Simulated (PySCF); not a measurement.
**C8H9N: runs on many settings**

Which settings matter for C8H9N (`C[C@@H]1[C@H]2[C@H]3C[C@]1(C#N)[C@H]32`)?

Programs: PySCF 2.14.0, with density-fitted response routines of our own. Each step states its level of theory. These are calculated values for one molecule, in the gas phase or a continuum, unless marked as measured. Atoms count from 0, in the outputs and in this text.

### 1 The starting structure

18 atoms, charge 0, multiplicity 1; geometry from: GFN2-xTB.

Bonds of the start (Å): C0–C1 1.52, C1–C2 1.52, C2–C3 1.52, C3–C4 1.52, C4–C5 1.54, C5–C6 1.42, C6–N7 1.15, C5–C8 1.56, C5–C1 1.55, C8–C2 1.50, C8–C3 1.50, C0–H9 1.09, C0–H10 1.09, C0–H11 1.09, C1–H12 1.09, C2–H13 1.08, C3–H14 1.08, C4–H15 1.09, C4–H16 1.09, C8–H17 1.07.

### 2 Shielding tensors: LC-wPBE/6-311G** in benzene

The job: settings as JSON, then the geometry in Å.

```
{"job": {"kind": "nmr", "xc": "LC-wPBE", "basis": "6-311G**", "solvent": "benzene", "pop": false}, "charge": 0, "multiplicity": 1}
C      1.872693    -0.966696     0.123462
C      0.429762    -0.675146     0.493290
C     -0.564377    -1.067566    -0.586286
C     -1.759629    -0.139291    -0.463185
C     -1.477243     0.802354     0.689688
C     -0.014444     0.781552     0.194712
C      0.856555     1.877285     0.424291
N      1.561981     2.763922     0.594837
C     -0.530595     0.298982    -1.201688
H      2.087330    -0.612720    -0.882846
H      2.550221    -0.469786     0.815133
H      2.061186    -2.037860     0.162746
H      0.221129    -1.020861     1.510094
H     -0.619286    -2.021360    -1.082683
H     -2.727138    -0.384918    -0.866370
H     -1.649240     0.443143     1.704873
H     -1.949314     1.773791     0.553886
H     -0.358349     0.661493    -2.195610
```

With the program's defaults for keys left out, this is: GIAO LC-wPBE/6-311G** NMR shielding, non-relativistic, IEF-PCM benzene.

Run with:

```
$ OMP_NUM_THREADS=1 python probes_run.py task.json out
```

The driver reads the jobs from task.json and runs them one after another.

Standard output:

```text
coarse grid: 15336 points
cycle   1  E = -364.7017620362  dE =  2.484e+00  |g| = 5.441e-01  |ddm| = 3.665e+00
cycle   2  E = -364.6791082911  dE =  2.265e-02  |g| = 7.231e-01  |ddm| = 1.289e+00
cycle   3  E = -364.7820529859  dE = -1.029e-01  |g| = 4.741e-02  |ddm| = 6.359e-01
cycle   4  E = -364.7828965533  dE = -8.436e-04  |g| = 1.834e-02  |ddm| = 9.708e-02
cycle   5  E = -364.7829776843  dE = -8.113e-05  |g| = 5.180e-03  |ddm| = 2.369e-02
cycle   6  E = -364.7829852955  dE = -7.611e-06  |g| = 1.307e-03  |ddm| = 9.714e-03
final grid: 149008 points
cycle   7  E = -364.7630915760  dE = -9.763e-05  |g| = 4.703e-03  |ddm| = 6.444e-02
cycle   8  E = -364.7630946369  dE = -3.061e-06  |g| = 2.946e-03  |ddm| = 1.186e-02
cycle   9  E = -364.7630966168  dE = -1.980e-06  |g| = 5.073e-04  |ddm| = 2.707e-03
cycle  10  E = -364.7630966806  dE = -6.376e-08  |g| = 1.697e-04  |ddm| = 1.236e-03
cycle  11  E = -364.7630966882  dE = -7.584e-09  |g| = 4.165e-05  |ddm| = 2.447e-04
cycle  12  E = -364.7630966887  dE = -5.278e-10  |g| = 1.344e-05  |ddm| = 9.679e-05
converged SCF energy = -364.7630966887

GIAO shielding tensors (ppm)
atom      isotropic    diamagn.    paramagn.     s11        s22        s33       span
  0 C      177.540     244.398     -66.859    167.405    171.161    194.054     26.649
  1 C      147.611     239.310     -91.699    129.444    152.870    160.519     31.075
  2 C      169.194     247.774     -78.580    133.594    162.047    211.940     78.346
  3 C      175.657     253.083     -77.426    147.264    165.722    213.987     66.723
  4 C      154.814     240.797     -85.983    138.005    158.279    168.158     30.153
  5 C      159.991     250.350     -90.359    147.925    156.415    175.633     27.708
  6 C       66.368     252.779    -186.410    -54.444    -44.942    298.491    352.935
  7 N      -18.194     347.022    -365.217   -174.516   -168.798    288.731    463.247
  8 C      156.220     248.651     -92.432    108.147    143.365    217.147    109.000
  9 H       30.741      29.759       0.982     26.897     29.782     35.544      8.647
 10 H       30.441      29.533       0.909     25.852     28.372     37.100     11.248
 11 H       30.639      29.057       1.582     25.918     28.014     37.983     12.065
 12 H       29.737      29.672       0.065     24.226     29.238     35.747     11.522
 13 H       30.320      31.366      -1.046     24.400     27.074     39.485     15.085
 14 H       30.218      31.828      -1.610     24.259     26.300     40.094     15.835
 15 H       30.097      28.666       1.432     25.806     26.900     37.586     11.781
 16 H       29.263      29.675      -0.412     26.500     26.885     34.404      7.904
 17 H       28.678      31.979      -3.301     24.587     25.870     35.577     10.990
```

It took 42 s on 1 thread of Arm Neoverse V1, shared host; peak memory 1.1 GiB.

No reference compound was run at this level, so shieldings alone are listed. Atoms listed in one row are averaged.

| atoms | environment | σ (ppm) |
| --- | --- | --- |
| C6 | nitrile carbon | 66.4 |
| C1 | sp3 CH in a ring | 147.6 |
| C4 | sp3 CH2 in a ring | 154.8 |
| C8 | three-membered-ring carbon | 156.2 |
| C5 | quaternary sp3 carbon α to a nitrile | 160.0 |
| C2 | three-membered-ring carbon | 169.2 |
| C3 | three-membered-ring carbon | 175.7 |
| C0 | methyl carbon | 177.5 |
| H17 | hydrogen on a three-membered-ring carbon | 28.68 |
| H16 | hydrogen on an sp3 CH2 in a ring | 29.26 |
| H12 | hydrogen on an sp3 CH in a ring | 29.74 |
| H15 | hydrogen on an sp3 CH2 in a ring | 30.10 |
| H14 | hydrogen on a three-membered-ring carbon | 30.22 |
| H13 | hydrogen on a three-membered-ring carbon | 30.32 |
| H9, H10, H11 | hydrogen on a methyl carbon | 30.61 |
| N7 | nitrile nitrogen | -18.2 |

Ring of atoms C1, C2, C5, C8: NICS(0) -9.9, NICS(1) -6.2, NICS(1)zz -3.2 ppm (means of both faces; NICS(1) differs between them: -11.1 and -1.2). The ring holds saturated atoms, so no π current runs round it: these values come from its σ bonds, any local π bonds and neighbouring rings, and say nothing of aromaticity.

The two faces differ (NICS(1)zz -7.4 and 1.1 ppm, in the same order).

Ring of atoms C2, C3, C8: NICS(0) -40.2, NICS(1) -9.8, NICS(1)zz -29.8 ppm (means of both faces). The ring holds saturated atoms, so no π current runs round it: these values come from its σ bonds, any local π bonds and neighbouring rings, and say nothing of aromaticity.

In rings of three or four atoms NICS is ruled by the nearby σ bonds, so it says little on aromaticity.

Ring of atoms C3, C4, C5, C8: NICS(0) -8.9, NICS(1) -6.0, NICS(1)zz -2.8 ppm (means of both faces; NICS(1) differs between them: -11.4 and -0.5). The ring holds saturated atoms, so no π current runs round it: these values come from its σ bonds, any local π bonds and neighbouring rings, and say nothing of aromaticity.

The two faces differ (NICS(1)zz -7.5 and 1.9 ppm, in the same order).

### 3 J couplings: B3LYP/pcSseg-1 in chloroform

The job, as its differences from that of step 2:

```diff
@@ -1,2 +1,2 @@
-{"job": {"kind": "nmr", "xc": "LC-wPBE", "basis": "6-311G**", "solvent": "benzene", "pop": false}, "charge": 0, "multiplicity": 1}
+{"job": {"kind": "j", "xc": "B3LYP", "basis": "pcSseg-1", "solvent": "chloroform", "grid": 1, "scf": {"conv": 1e-11}}, "charge": 0, "multiplicity": 1}
 C      1.872693    -0.966696     0.123462
```

With the program's defaults for keys left out, this is: B3LYP/pcSseg-1 indirect spin-spin coupling, non-relativistic, IEF-PCM chloroform.

Standard output:

```text
final grid: 68808 points
cycle   1  E = -364.8096818527  dE =  1.638e+00  |g| = 5.142e-01  |ddm| = 4.115e+00
cycle   2  E = -364.6988474037  dE =  1.108e-01  |g| = 8.923e-01  |ddm| = 1.431e+00
cycle   3  E = -364.8675835695  dE = -1.687e-01  |g| = 1.876e-01  |ddm| = 9.340e-01
cycle   4  E = -364.8753250321  dE = -7.741e-03  |g| = 4.794e-02  |ddm| = 2.066e-01
cycle   5  E = -364.8758008527  dE = -4.758e-04  |g| = 1.407e-02  |ddm| = 7.155e-02
cycle   6  E = -364.8758456000  dE = -4.475e-05  |g| = 3.254e-03  |ddm| = 1.869e-02
cycle   7  E = -364.8758480426  dE = -2.443e-06  |g| = 7.627e-04  |ddm| = 3.637e-03
cycle   8  E = -364.8758481822  dE = -1.396e-07  |g| = 1.045e-04  |ddm| = 1.026e-03
cycle   9  E = -364.8758481841  dE = -1.920e-09  |g| = 5.548e-05  |ddm| = 1.691e-04
cycle  10  E = -364.8758481848  dE = -6.883e-10  |g| = 9.821e-06  |ddm| = 5.166e-05
cycle  11  E = -364.8758481848  dE = -2.069e-11  |g| = 4.043e-06  |ddm| = 1.337e-05
cycle  12  E = -364.8758481848  dE = -2.387e-12  |g| = 1.161e-06  |ddm| = 4.556e-06
converged SCF energy = -364.8758481848

Indirect spin-spin couplings (Hz)
  i      j    bonds     total        FC       PSO       DSO        SD
  0 C    9 H    1    140.156   138.135     1.245     0.776         -
  0 C   10 H    1    142.023   140.012     1.289     0.722         -
  0 C   11 H    1    141.986   139.962     1.328     0.695         -
  0 C   12 H    2     -0.229    -0.127     0.003    -0.105         -
  0 C   13 H    3      1.512     1.524     0.020    -0.032         -
  0 C   15 H    4     -0.201    -0.156     0.174    -0.219         -
  1 C    9 H    2     -3.712    -3.694    -0.030     0.011         -
  1 C   10 H    2     -2.816    -2.758    -0.062     0.004         -
  1 C   11 H    2     -2.552    -2.529    -0.010    -0.012         -
  1 C   12 H    1    154.980   153.427     0.353     1.200         -
  1 C   13 H    2      0.755     0.713     0.244    -0.202         -
  1 C   14 H    3      0.146     0.233     0.365    -0.452         -
  1 C   15 H    3      2.447     2.400    -0.172     0.219         -
  1 C   16 H    3      4.846     4.912     0.353    -0.419         -
  1 C   17 H    3      0.751     0.869     0.266    -0.384         -
  2 C    9 H    3      1.987     1.983    -0.192     0.196         -
  2 C   10 H    3     10.530    10.622     0.271    -0.362         -
  2 C   11 H    3      2.623     2.636    -0.088     0.075         -
  2 C   12 H    2     -1.901    -2.002     0.143    -0.042         -
  2 C   13 H    1    172.280   170.880     0.277     1.123         -
  2 C   14 H    2      0.985     0.970     0.242    -0.226         -
  2 C   15 H    3      1.820     1.807     0.129    -0.116         -
  2 C   16 H    3      6.979     7.081     0.402    -0.504         -
  2 C   17 H    2     -1.692    -1.724     0.404    -0.373         -
  3 C   10 H    4      1.025     1.106     0.282    -0.363         -
  3 C   11 H    4     -0.270    -0.194     0.223    -0.299         -
  3 C   12 H    3      1.482     1.464     0.108    -0.089         -
  3 C   13 H    2      1.217     1.203     0.241    -0.227         -
  3 C   14 H    1    172.980   171.592     0.321     1.067         -
  3 C   15 H    2     -2.149    -2.258     0.226    -0.117         -
  3 C   16 H    2     -2.888    -2.998     0.152    -0.043         -
  3 C   17 H    2     -1.703    -1.727     0.409    -0.385         -
  4 C    9 H    4     -0.246    -0.189     0.237    -0.294         -
  4 C   10 H    4     -0.335    -0.294     0.178    -0.219         -
  4 C   12 H    3      2.449     2.407    -0.165     0.207         -
  4 C   13 H    3      0.167     0.257     0.399    -0.490         -
  4 C   14 H    2      0.868     0.870     0.291    -0.293         -
  4 C   15 H    1    156.293   154.760     0.563     0.970         -
  4 C   16 H    1    161.209   159.628     0.619     0.961         -
  4 C   17 H    3      0.804     0.906     0.322    -0.424         -
  5 C    9 H    3      1.686     1.655    -0.215     0.246         -
  5 C   10 H    3      2.551     2.546    -0.107     0.112         -
  5 C   11 H    3     10.258    10.326     0.251    -0.319         -
  5 C   12 H    2     -2.246    -2.395     0.067     0.081         -
  5 C   13 H    3      9.425     9.495     0.426    -0.495         -
  5 C   14 H    3      9.399     9.469     0.431    -0.501         -
  5 C   15 H    2     -2.466    -2.634     0.147     0.020         -
  5 C   16 H    2     -3.239    -3.409     0.101     0.069         -
  5 C   17 H    2      0.689     0.445     0.428    -0.184         -
  6 C   11 H    4     -0.235    -0.223     0.226    -0.238         -
  6 C   12 H    3     -0.052    -0.064     0.060    -0.048         -
  6 C   13 H    4      2.654     2.663     0.342    -0.350         -
  6 C   14 H    4      2.637     2.645     0.332    -0.340         -
  6 C   15 H    3     -0.020    -0.017     0.055    -0.059         -
  6 C   16 H    3      2.918     2.846    -0.119     0.191         -
  6 C   17 H    3      0.488     0.454    -0.004     0.038         -
  7 N   13 H    5     -0.248    -0.207    -0.181     0.141         -
  7 N   14 H    5     -0.216    -0.171    -0.182     0.136         -
  8 C    9 H    4     -0.288    -0.317    -0.334     0.362         -
  8 C   10 H    4     -0.164    -0.109     0.176    -0.230         -
  8 C   11 H    4     -0.417    -0.359     0.174    -0.232         -
  8 C   12 H    3      9.718     9.853     0.350    -0.485         -
  8 C   13 H    2     -1.900    -1.908     0.319    -0.312         -
  8 C   14 H    2     -2.071    -2.069     0.327    -0.329         -
  8 C   15 H    3     11.756    11.888     0.376    -0.508         -
  8 C   16 H    3      3.216     3.294    -0.016    -0.062         -
  8 C   17 H    1    182.224   181.435    -0.323     1.112         -
  9 H   10 H    2    -12.010   -11.929     2.186    -2.267         -
  9 H   11 H    2    -12.382   -12.272     2.268    -2.377         -
  9 H   12 H    3     10.144    10.529     2.228    -2.613         -
  9 H   15 H    5     -0.175     0.016     1.106    -1.296         -
  9 H   16 H    5     -0.221    -0.037     1.021    -1.206         -
  9 H   17 H    5      0.390     0.274    -0.757     0.873         -
 10 H   11 H    2    -12.288   -12.182     2.403    -2.509         -
 10 H   12 H    3      2.030     2.068     0.112    -0.151         -
 10 H   13 H    4     -0.578    -0.342     1.354    -1.590         -
 10 H   14 H    5      0.324     0.540     1.264    -1.480         -
 10 H   17 H    5     -0.190    -0.014     0.877    -1.053         -
 11 H   12 H    3      2.058     2.114     0.187    -0.243         -
 11 H   14 H    5     -0.182    -0.009     0.974    -1.147         -
 11 H   16 H    5      0.452     0.657     1.233    -1.438         -
 12 H   13 H    3     -0.379    -0.211     1.076    -1.244         -
 12 H   14 H    4     -0.189     0.018     1.189    -1.396         -
 12 H   16 H    4     -0.330    -0.124     1.266    -1.472         -
 12 H   17 H    4      2.370     2.723     2.006    -2.358         -
 13 H   14 H    3      2.617     2.686     0.453    -0.522         -
 13 H   17 H    3      2.827     3.021     0.972    -1.166         -
 14 H   15 H    3     -0.422    -0.216     1.157    -1.363         -
 14 H   16 H    3      2.182     2.305     0.614    -0.738         -
 14 H   17 H    3      2.906     3.107     0.996    -1.197         -
 15 H   16 H    2     -8.005    -7.973     2.152    -2.184         -
 15 H   17 H    4      1.704     2.047     2.008    -2.351         -
 16 H   17 H    4     -0.306    -0.135     0.698    -0.869         -
```

It took 30 s on 1 thread of Arm Neoverse V1, shared host; peak memory 1.1 GiB.

The basis is not made for couplings: without tight functions at the nuclei these values are rough.

A choice of the couplings up to four bonds, sorted by the number of bonds, with means over like pairs; isotopes 13C, 1H, 15N:

| pair | bonds | J (Hz) | Fermi contact (Hz) | dihedral (°) |
| --- | --- | --- | --- | --- |
| C8–H17 | 1 | 182.2 | 181.4 | – |
| C3–H14 | 1 | 173.0 | 171.6 | – |
| C2–H13 | 1 | 172.3 | 170.9 | – |
| C4–H16 | 1 | 161.2 | 159.6 | – |
| C4–H15 | 1 | 156.3 | 154.8 | – |
| C1–H12 | 1 | 155.0 | 153.4 | – |
| C0–H9 | 1 | 141.4 | 139.4 | – |
| H9–H10 | 2 | -12.2 | -12.1 | – |
| H15–H16 | 2 | -8.0 | -8.0 | – |
| C5–H16 | 2 | -3.2 | -3.4 | – |
| C1–H9 | 2 | -3.0 | -3.0 | – |
| C3–H16 | 2 | -2.9 | -3.0 | – |
| C5–H15 | 2 | -2.5 | -2.6 | – |
| C5–H12 | 2 | -2.2 | -2.4 | – |
| C3–H15 | 2 | -2.1 | -2.3 | – |
| C8–H14 | 2 | -2.1 | -2.1 | – |
| C8–H15 | 3 | 11.8 | 11.9 | – |
| C8–H12 | 3 | 9.7 | 9.9 | – |
| C5–H13 | 3 | 9.4 | 9.5 | – |
| C5–H14 | 3 | 9.4 | 9.5 | – |
| C2–H16 | 3 | 7.0 | 7.1 | 150 |
| C2–H9 | 3 | 5.0 | 5.1 | – |
| C1–H16 | 3 | 4.8 | 4.9 | 180 |
| C5–H9 | 3 | 4.8 | 4.8 | – |
| H9–H12 | 3 | 4.7 | 4.9 | – |
| C6–H13 | 4 | 2.7 | 2.7 | – |
| C6–H14 | 4 | 2.6 | 2.6 | – |
| H12–H17 | 4 | 2.4 | 2.7 | – |
| H15–H17 | 4 | 1.7 | 2.0 | – |

Means hide unlike values in this fixed geometry: C2–H9 from 2.0 to 10.5 Hz; C5–H9 from 1.7 to 10.3 Hz; H9–H12 from 2.0 to 10.1 Hz. They hold only if the pairs exchange fast.

The spin-dipole term was not solved, so all couplings lack that part.

The response was solved for the nuclei of H alone, so couplings that need other nuclei can be missing.

Quadrupole couplings from the field gradients of the same density:

| atom | isotope | eQq/h (MHz) | η |
| --- | --- | --- | --- |
| N7 | 14N | -4.468 | 0.04 |

### 4 Excited states and response: PBE0/def2-SVPD

The job, as its differences from that of step 3:

```diff
@@ -1,2 +1,2 @@
-{"job": {"kind": "j", "xc": "B3LYP", "basis": "pcSseg-1", "solvent": "chloroform", "grid": 1, "scf": {"conv": 1e-11}}, "charge": 0, "multiplicity": 1}
+{"job": {"kind": "uv", "xc": "PBE0", "basis": "def2-SVPD", "nstates": 12, "ntriplets": 0, "tda": false, "scf": {"guess": "sap", "conv": 1e-11}}, "charge": 0, "multiplicity": 1}
 C      1.872693    -0.966696     0.123462
```

Method: TDDFT PBE0/def2-SVPD, vertical, gas phase, core orbitals frozen in the response.

Standard output:

```text
final grid: 149008 points
cycle   1  E = -192.6772813670  dE =  1.572e+02  |g| = 1.745e+01  |ddm| = 3.747e+03
cycle   2  E = -182.4812796301  dE =  1.020e+01  |g| = 1.721e+01  |ddm| = 3.828e+03
cycle   3  E = -279.4831694125  dE = -9.700e+01  |g| = 1.348e+01  |ddm| = 8.427e+02
cycle   4  E = -323.6738675949  dE = -4.419e+01  |g| = 8.272e+00  |ddm| = 1.749e+02
cycle   5  E = -308.1983099875  dE =  1.548e+01  |g| = 1.204e+01  |ddm| = 9.378e+01
cycle   6  E = -362.4606696537  dE = -5.426e+01  |g| = 2.500e+00  |ddm| = 7.199e+01
cycle   7  E = -360.4233842794  dE =  2.037e+00  |g| = 2.798e+00  |ddm| = 5.910e+01
cycle   8  E = -363.9417412701  dE = -3.518e+00  |g| = 1.106e+00  |ddm| = 5.699e+01
cycle   9  E = -364.0651842892  dE = -1.234e-01  |g| = 8.822e-01  |ddm| = 3.283e+00
cycle  10  E = -364.2193812247  dE = -1.542e-01  |g| = 2.782e-01  |ddm| = 2.278e+00
cycle  11  E = -364.2364994460  dE = -1.712e-02  |g| = 9.655e-02  |ddm| = 7.137e-01
cycle  12  E = -364.2391164029  dE = -2.617e-03  |g| = 3.136e-02  |ddm| = 3.478e-01
cycle  13  E = -364.2393276891  dE = -2.113e-04  |g| = 1.237e-02  |ddm| = 1.283e-01
cycle  14  E = -364.2393638625  dE = -3.617e-05  |g| = 2.640e-03  |ddm| = 4.658e-02
cycle  15  E = -364.2393653854  dE = -1.523e-06  |g| = 8.259e-04  |ddm| = 1.155e-02
cycle  16  E = -364.2393655372  dE = -1.518e-07  |g| = 2.123e-04  |ddm| = 2.872e-03
cycle  17  E = -364.2393655483  dE = -1.109e-08  |g| = 4.901e-05  |ddm| = 1.040e-03
cycle  18  E = -364.2393655488  dE = -5.214e-10  |g| = 1.852e-05  |ddm| = 1.868e-04
cycle  19  E = -364.2393655489  dE = -7.867e-11  |g| = 6.466e-06  |ddm| = 6.981e-05
cycle  20  E = -364.2393655489  dE = -1.035e-11  |g| = 1.731e-06  |ddm| = 2.390e-05
cycle  21  E = -364.2393655489  dE = -1.023e-12  |g| = 3.851e-07  |ddm| = 6.831e-06
converged SCF energy = -364.2393655489

Static polarisability (au): isotropic 86.272, principal 73.395 86.237 99.183

Singlet excitations
state   eV       nm        f      main configurations
  1   6.7503    183.7   0.00161   H->L 0.89
  2   7.1226    174.1   0.00029   H->L+1 0.81, H-1->L 0.09
  3   7.4039    167.5   0.00771   H->L+2 0.79
  4   7.4284    166.9   0.00158   H-2->L 0.22, H-1->L+1 0.16, H->L+2 0.15
  5   7.5489    164.2   0.01564   H-1->L 0.67, H-2->L+1 0.10, H->L+1 0.09
  6   7.5839    163.5   0.00401   H-2->L 0.32, H-1->L+1 0.28, H-3->L+1 0.10
  7   7.7563    159.8   0.00545   H->L+3 0.49, H-3->L 0.15, H-2->L 0.11
  8   7.8110    158.7   0.00935   H->L+3 0.39, H-3->L 0.27, H-2->L+1 0.12
  9   7.9263    156.4   0.00081   H-1->L+1 0.42, H-3->L+1 0.36, H-2->L+1 0.10
 10   8.0282    154.4   0.00047   H-1->L+2 0.89
 11   8.1400    152.3   0.00362   H->L+5 0.89
 12   8.1889    151.4   0.01475   H->L+4 0.77
```

It took 84 s on 1 thread of Arm Neoverse V1, shared host; peak memory 1 GiB.

Frontier orbitals and where they lie:

| orbital | eV | atoms |
| --- | --- | --- |
| HOMO−3 | -8.94 | N7 22 %, C6 14 %, C8 11 % |
| HOMO−2 | -8.87 | N7 21 %, C6 14 %, C1 12 % |
| HOMO−1 | -8.46 | C2 26 %, C3 24 %, C8 12 % |
| HOMO | -7.85 | C8 30 %, C3 15 %, C2 14 % |
| LUMO | 0.31 | N7 25 %, C6 22 %, C5 11 % |
| LUMO+1 | 0.56 | N7 24 %, C6 18 %, C4 10 % |
| LUMO+2 | 0.70 | C8 11 %, H17 10 %, C0 9 % |

With each of the 12 states as a Gaussian band of 0.4 eV half-width at 1/e, the curve within the window shown has maxima at 162 nm (ε 1,700) L/(mol cm). Beyond the last state computed it falls off for lack of states. The curve at chosen wavelengths:

```
 nm  ε (L/mol/cm)
146           451
148           690
150           930
153          1233
155          1394
157          1531
159          1641
161          1699
164          1638
166          1486
168          1266
170          1014
172           766
175           462
177           320
179           222
181           159
183           119
186            83
188            66
190            52
192            40
194            30
197            18
199            12
201             8
```

Further results of this job:

| property | computed |
| --- | --- |
| dipole moment (D) | 4.39 |
| polarisability (Å³) | 12.78 |
| HOMO–LUMO gap (eV) | 8.16 |
| −ε(HOMO) (eV) | 7.85 |

(Part 1 of 2 ends here.)
